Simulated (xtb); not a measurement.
# GFN1-xTB run of CH3BNO2 (SMILES [N]=CB(O)O)

What is the energy change on altering one bond length of CH3BNO2 at GFN1-xTB? 

The results are computed with xtb 6.7.1.

5 further runs of the same task are left out: 5 set aside as unsound or not needed.

## Step 1: The structure to begin with

CH3BNO2: 8 atoms, total charge 0, spin state doublet. SMILES: `[N]=CB(O)O`. The coordinates come from a GFN2-xTB relaxation. This is one conformer, not always the lowest.

Bond lengths: N1–C2 1.218 Å, C2–B3 1.622 Å, B3–O4 1.338 Å, B3–O5 1.344 Å, C2–H6 1.098 Å, O4–H7 0.959 Å, O5–H8 0.958 Å. Angles: N1–C2–B3 123.0°, C2–B3–O4 117.3°, C2–B3–O5 120.9°, O4–B3–O5 121.9°, N1–C2–H6 124.0°, B3–C2–H6 113.0°, B3–O4–H7 115.5°, B3–O5–H8 116.5°.

## Step 2: Energy and forces at GFN1-xTB

Input file coord:

```
$coord
     -2.113129547079      3.344739651543      0.767965799787  n
     -0.903156806742      1.555868210188      1.564919998325  c
      0.354059086710     -0.557922741035     -0.264240404006  b
      1.725660102486     -2.374346389286      0.836921906074  o
      0.018538213283     -0.469974887194     -2.780958759522  o
     -0.543863178667      1.201298897425      3.577705088186  h
      2.441715125629     -3.600041650980     -0.288428898402  h
     -0.979841892880      0.900416703862     -3.413903627704  h
$end
```

Run with:

```
$ xtb coord -c 0 --uhf 1 --gfn 1 --grad --json > run.log
```

What it wrote:

```text
* xtb version 6.7.1
[...]
          :  # basis functions                  26          :
[...]
          :  # electrons                        27          :
[...]
          :  Hamiltonian                  GFN1-xTB          :
[...]
          :  net charge                          0          :
          :  unpaired electrons                  1          :
[...]
   *** convergence criteria satisfied after 11 iterations ***
[...]
         ::                     SUMMARY                     ::
         :::::::::::::::::::::::::::::::::::::::::::::::::::::
         :: total energy             -17.731797024654 Eh    ::
         :: gradient norm              0.035924948495 Eh/a0 ::
         :: HOMO-LUMO gap              2.293952285608 eV    ::
         ::.................................................::
         :: SCC energy               -17.899221770447 Eh    ::
         :: -> electrostatic           0.092461052843 Eh    ::
         :: repulsion energy           0.169447368225 Eh    ::
         :: dispersion energy         -0.002022622433 Eh    ::
         :: halogen bond corr.         0.000000000000 Eh    ::
         :: add. restraining           0.000000000000 Eh    ::
         :: total charge              -0.000000000000 e     ::
         :::::::::::::::::::::::::::::::::::::::::::::::::::::
[...]
        14        1.0000           -0.3571291              -9.7180 (HOMO)
        15                         -0.2728279              -7.4240 (LUMO)
[...]
     #   Z sym  total        # sym  WBO       # sym  WBO       # sym  WBO
 ---------------------------------------------------------------------------
     1   7 n    2.448 --     2 c    2.195     3 b    0.113
     2   6 c    3.956 --     1 n    2.195     6 h    0.900     3 b    0.816
     3   5 b    3.255 --     4 o    1.161     5 o    1.145     2 c    0.816
                             1 n    0.113
     4   8 o    2.095 --     3 b    1.161     7 h    0.845
     5   8 o    2.103 --     3 b    1.145     8 h    0.848
     6   1 h    0.997 --     2 c    0.900
     7   1 h    0.873 --     4 o    0.845
     8   1 h    0.880 --     5 o    0.848
 ---------------------------------------------------------------------------
[...]
          | TOTAL ENERGY              -17.731797024654 Eh   |
          | GRADIENT NORM               0.035924948495 Eh/α |
          | HOMO-LUMO GAP               2.293952285608 eV   |
           -------------------------------------------------
[...]
```

Standard error:

```text
normal termination of xtb
```

It took 0.025 s on 1 thread of Intel Xeon 6975P-C (Granite Rapids), shared host.

## Step 3: The distorted shape: the energy at GFN1-xTB

Input file .CHRG:

```
0
```

Input file .UHF:

```
1
```

Input file geo.gen:

```
8 C
 N C B O H
   1  1     -1.78350600      2.88852400      1.37433400
   2  2     -1.14321600      1.94189400      1.79606400
   3  3      0.18736000     -0.29524000     -0.13983000
   4  4      0.91318000     -1.25645000      0.44288000
   5  4      0.00981000     -0.24870000     -1.47162000
   6  5     -0.95308600      1.75426400      2.86118400
   7  5      1.29210000     -1.90506000     -0.15263000
   8  5     -0.51851000      0.47648000     -1.80656000
```

Run with:

```
$ xtb geo.gen --sp -v --gfn 1 > geo.out
```

What it wrote:

```text
* xtb version 6.7.1
[...]
          :  # basis functions                  26          :
[...]
          :  # electrons                        27          :
[...]
          :  Hamiltonian                  GFN1-xTB          :
[...]
          :  net charge                          0          :
          :  unpaired electrons                  1          :
[...]
   *** convergence criteria satisfied after 13 iterations ***
[...]
         ::                     SUMMARY                     ::
         :::::::::::::::::::::::::::::::::::::::::::::::::::::
         :: total energy             -17.629882103946 Eh    ::
         :: gradient norm              0.147688639166 Eh/a0 ::
         :: HOMO-LUMO gap              0.893567021835 eV    ::
         ::.................................................::
         :: HOMO orbital eigv.        -8.914491858441 eV    ::
         :: LUMO orbital eigv.        -8.020924836606 eV    ::
         ::.................................................::
         :: SCC energy               -17.786381270899 Eh    ::
         :: -> electrostatic           0.084622836276 Eh    ::
         :: repulsion energy           0.158228658225 Eh    ::
         :: dispersion energy         -0.001729491273 Eh    ::
         :: halogen bond corr.         0.000000000000 Eh    ::
         :: add. restraining           0.000000000000 Eh    ::
         :: total charge               0.000000000000 e     ::
         ::.................................................::
[...]
        14        1.0000           -0.3276015              -8.9145 (HOMO)
        15                         -0.2947636              -8.0209 (LUMO)
[...]
     #   Z sym  total        # sym  WBO       # sym  WBO       # sym  WBO
 ---------------------------------------------------------------------------
     1   7 N    2.959 --     2 C    2.823
     2   6 C    3.882 --     1 N    2.823     6 H    0.955
     3   5 B    2.685 --     5 O    1.213     4 O    1.205
     4   8 O    2.101 --     3 B    1.205     7 H    0.830
     5   8 O    2.144 --     3 B    1.213     8 H    0.852
     6   1 H    1.006 --     2 C    0.955
     7   1 H    0.877 --     4 O    0.830
     8   1 H    0.918 --     5 O    0.852
 ---------------------------------------------------------------------------
[...]
          | TOTAL ENERGY              -17.629882103946 Eh   |
          | GRADIENT NORM               0.147688639166 Eh/α |
          | HOMO-LUMO GAP               0.893567021835 eV   |
           -------------------------------------------------
[...]
```

Standard error:

```text
normal termination of xtb
```

Wall time 0.025 s (1 thread of Intel Xeon 6975P-C (Granite Rapids), shared host).

## Step 4: Outcome

At GFN1-xTB:

```
                                                         quantity         value
                                        first shape: total energy  -17.73180 Eh
                                       first shape: dipole moment        2.66 D
                         first shape: HOMO energy (partly filled)      -9.72 eV
                                         first shape: LUMO energy      -7.42 eV
                                   first shape: dispersion energy  -5.31 kJ/mol
                            first shape: largest force on an atom    1.047 eV/Å
                                    distorted shape: total energy  -17.62988 Eh
                                   distorted shape: dipole moment        2.96 D
                     distorted shape: HOMO energy (partly filled)      -8.91 eV
                                     distorted shape: LUMO energy      -8.02 eV
                               distorted shape: dispersion energy  -4.54 kJ/mol
energy change with the C2–B3 bond stretched from 1.622 to 3.244 Å      2.773 eV
```

**Reading.** With the C2–B3 bond stretched from 1.622 to 3.244 Å the energy rises by 2.77 eV (64 kcal/mol). The first shape isn't relaxed at this level, so the change isn't measured from a minimum. The largest force (first shape) is 1.05 eV/Å: the shape isn't a stationary point for this species at this level. Mulliken charges (first shape) run from -0.56 on O5 to +0.57 on B3.
